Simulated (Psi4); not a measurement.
# SiH2Br2 (dibromosilane) at B3LYP/6-31G(d) (spherical functions)

Aim: the vertical singlet–triplet gap of SiH2Br2 (dibromosilane) at B3LYP/6-31G* (spherical functions), from 2 runs. 

Program for the calculation: Psi4 1.11.

## Step 1: Starting point

SiH2Br2 has 5 atoms, charge 0, and is taken as a singlet. As SMILES, `Br[SiH2]Br`. The shape is that of a PBE0-D4/def2-TZVP optimisation.

Bond lengths: Br1–Si2 2.207 Å, Si2–Br3 2.207 Å, Si2–H4 1.476 Å, Si2–H5 1.476 Å. Angles: Br1–Si2–Br3 110.8°, Br1–Si2–H4 108.4°, Br1–Si2–H5 108.4°, Br3–Si2–H4 108.4°, Br3–Si2–H5 108.4°, H4–Si2–H5 112.5°.

## Step 2: A single-point energy at B3LYP/6-31G(d) (spherical functions)

Contents of br2h2si.dat:

```
memory 1600 mb

molecule geom {
  Br    -3.16092599    -2.34191869     0.68466667
  Si     0.29901136    -0.08747542     0.10333022
  Br    -0.55854635     3.42826555    -1.96911352
  H      2.08518050    -1.59347376    -1.42052603
  H      1.33526158     0.59458343     2.60164265
  units bohr
  symmetry c1
}

set basis 6-31G*
set puream true
set e_convergence 1e-09
set d_convergence 1e-08
set scf_type pk
set dft_radial_points 99
set dft_spherical_points 590

result, w = energy("b3lyp", return_wfn=True)
oeprop(w, "MULLIKEN_CHARGES", "WIBERG_LOWDIN_INDICES", "DIPOLE")
```

Launch:

```bash
psi4 -i br2h2si.dat -o br2h2si.out -n 1
```

br2h2si.out:

```text
[...]
  Running in c1 symmetry.
[...]
  Nuclear repulsion =  448.279263033294001
[...]
  Multiplicity = 1
[...]
  Nalpha       = 43
  Nbeta        = 43
[...]
    Number of basis functions: 86
[...]
   @RKS iter   1: -5437.94945093886145   -2.42452e+00   2.38071e-02 ADIIS/DIIS
[...]
   @RKS iter  10: -5438.52768344045853   -9.09495e-13   1.43853e-09 DIIS
[...]
    Orbital Energies [Eh]
    ---------------------
    Doubly Occupied:
       1A   -482.825267     2A   -482.825254     3A    -66.200112
       4A    -62.521830     5A    -62.521818     6A    -56.340169
       7A    -56.340156     8A    -56.337881     9A    -56.337869
      10A    -56.337758    11A    -56.337746    12A     -8.719141
      13A     -8.719129    14A     -6.546536    15A     -6.546524
      16A     -6.537793    17A     -6.537781    18A     -6.537375
      19A     -6.537364    20A     -5.357138    21A     -3.717109
      22A     -3.715283    23A     -3.712739    24A     -2.641173
      25A     -2.641157    26A     -2.638640    27A     -2.638625
      28A     -2.638314    29A     -2.638290    30A     -2.631381
      31A     -2.631376    32A     -2.631370    33A     -2.631365
      34A     -0.808865    35A     -0.786311    36A     -0.555239
[...]
  @RKS Final Energy: -5438.52768344045853
   => Energetics <=
    Nuclear Repulsion Energy =            448.2792630332940007
    One-Electron Energy =               -8459.9895155476697255
    Two-Electron Energy =                2737.5522082130241870
    DFT Exchange-Correlation Energy =    -164.3696391391076190
    Empirical Dispersion Energy =           0.0000000000000000
    VV10 Nonlocal Energy =                  0.0000000000000000
    Total Energy =                      -5438.5276834404594410
[...]
 Multipole Moments:
 ------------------------------------------------------------------------------------
     Multipole            Electronic (a.u.)      Nuclear  (a.u.)        Total (a.u.)
 ------------------------------------------------------------------------------------
 L = 1.  Multiply by 2.5417464519 to convert [e a0] to [Debye]
 Dipole X            :         -5.9148075            6.4150283            0.5002208
 Dipole Y            :          1.7274557           -1.8737448           -0.1462890
 Dipole Z            :         -2.0425145            2.2153550            0.1728406
 Magnitude           :                                                    0.5490858
[...]
  Mulliken Charges: (a.u.)
   Center  Symbol    Alpha    Beta     Spin     Total
       1    BR    17.60052 17.60052  0.00000 -0.20104
       2    SI     6.77010  6.77010  0.00000  0.45979
       3    BR    17.60053 17.60053  0.00000 -0.20106
       4     H     0.51442  0.51442  0.00000 -0.02885
       5     H     0.51442  0.51442  0.00000 -0.02885
   Total alpha = 43.00000, Total beta = 43.00000, Total charge =  0.00000
  Wiberg Bond Indices using Orthogonal Lowdin Orbitals:
[...]
```

Wall time 12 s (1 thread of Intel Xeon Platinum 8259CL at 2.50GHz (Skylake/Cascade Lake), shared host); peak memory 0.77 GiB.

## Step 3: The triplet: energy and gradient at UB3LYP/6-31G(d) (spherical functions)

Contents of br2h2si.py:

```python
import psi4

psi4.set_memory('1600 MB')
psi4.set_num_threads(1)
psi4.set_output_file('br2h2si.out', False)

m = psi4.geometry("""
0 3
Br    -3.16092599    -2.34191869     0.68466667
Si     0.29901136    -0.08747542     0.10333022
Br    -0.55854635     3.42826555    -1.96911352
H      2.08518050    -1.59347376    -1.42052603
H      1.33526158     0.59458343     2.60164265
units au
symmetry c1
""")

psi4.set_options({
    'reference': 'uks',
    'puream': True,
    'e_convergence': 1e-09,
    'd_convergence': 1e-08,
    'scf_type': 'pk',
    'dft_radial_points': 99,
    'dft_spherical_points': 590,
    'maxiter': 100,
})

e_tot, wfn = psi4.gradient("b3lyp/6-31G*", molecule=m, return_wfn=True)
print('gradient / Eh bohr^-1')
print(e_tot.np.round(6))
print(f'energy = {wfn.energy():.10f} Eh')
```

Launch:

```bash
python br2h2si.py
```

br2h2si.out (excerpt; [...] marks lines left out):

```text
[...]
  Running in c1 symmetry.
[...]
  Nuclear repulsion =  448.279263033294001
[...]
  Multiplicity = 3
[...]
  Nalpha       = 44
  Nbeta        = 42
[...]
    Number of basis functions: 86
[...]
   @UKS iter   1: -5437.74400069016974   -2.21907e+00   2.35909e-02 ADIIS/DIIS
[...]
   @UKS iter  14: -5438.30173146808647    2.72848e-12   9.89626e-09 DIIS
[...]
   @S^2 Observed:                2.002952330E+00
[...]
  @UKS Final Energy: -5438.30173146808647
   => Energetics <=
    Nuclear Repulsion Energy =            448.2792630332940007
    One-Electron Energy =               -8459.3174402209369873
    Two-Electron Energy =                2737.0901857224012019
    DFT Exchange-Correlation Energy =    -164.3537400028457967
    Empirical Dispersion Energy =           0.0000000000000000
    VV10 Nonlocal Energy =                  0.0000000000000000
    Total Energy =                      -5438.3017314680873824
[...]
 Multipole Moments:
 ------------------------------------------------------------------------------------
     Multipole            Electronic (a.u.)      Nuclear  (a.u.)        Total (a.u.)
 ------------------------------------------------------------------------------------
 L = 1.  Multiply by 2.5417464519 to convert [e a0] to [Debye]
 Dipole X            :         -6.1481156            6.4150283            0.2669128
 Dipole Y            :          1.7956235           -1.8737448           -0.0781212
 Dipole Z            :         -2.1230906            2.2153550            0.0922644
 Magnitude           :                                                    0.2930155
[...]
  -Total Gradient:
     Atom            X                  Y                   Z
    ------   -----------------  -----------------  -----------------
       1        0.052062861066     0.056434799155    -0.020993962826
       2       -0.022253032491     0.006444012878    -0.007654206600
       3       -0.005053676530    -0.070106369491     0.037195350350
       4       -0.013071514927     0.005591554718    -0.000653274157
       5       -0.011718781937     0.001645976707    -0.007905698397
[...]
```

Standard output:

```text
gradient / Eh bohr^-1
[[ 0.052063  0.056435 -0.020994]
 [-0.022253  0.006444 -0.007654]
 [-0.005054 -0.070106  0.037195]
 [-0.013072  0.005592 -0.000653]
 [-0.011719  0.001646 -0.007906]]
energy = -5438.3017314681 Eh
```

Run time: 35 s. Hardware: 1 thread of Intel Xeon Platinum 8259CL at 2.50GHz (Skylake/Cascade Lake), shared host; peak memory 0.77 GiB.

## Step 4: Summary of results

Level: B3LYP/6-31G* (spherical functions).

| quantity | value |
| --- | --- |
| singlet: total energy | -5438.52768 Eh |
| singlet: dipole moment | 1.40 D |
| singlet: HOMO energy | -8.32 eV |
| singlet: LUMO energy | -0.86 eV |
| singlet: HOMO–LUMO gap | 7.46 eV |
| triplet: total energy | -5438.30173 Eh |
| triplet: dipole moment | 0.74 D |
| triplet: HOMO energy (highest over α and β) | -2.31 eV |
| triplet: ⟨S²⟩ | 2.003 |
| triplet: largest force on an atom | 4.093 eV/Å |
| vertical energy of the triplet above the singlet | 6.148 eV |

**Reading.** At this shape the triplet lies 6.15 eV (142 kcal/mol) above the singlet. Mulliken charges (singlet) run from -0.20 on Br3 to +0.46 on Si2.
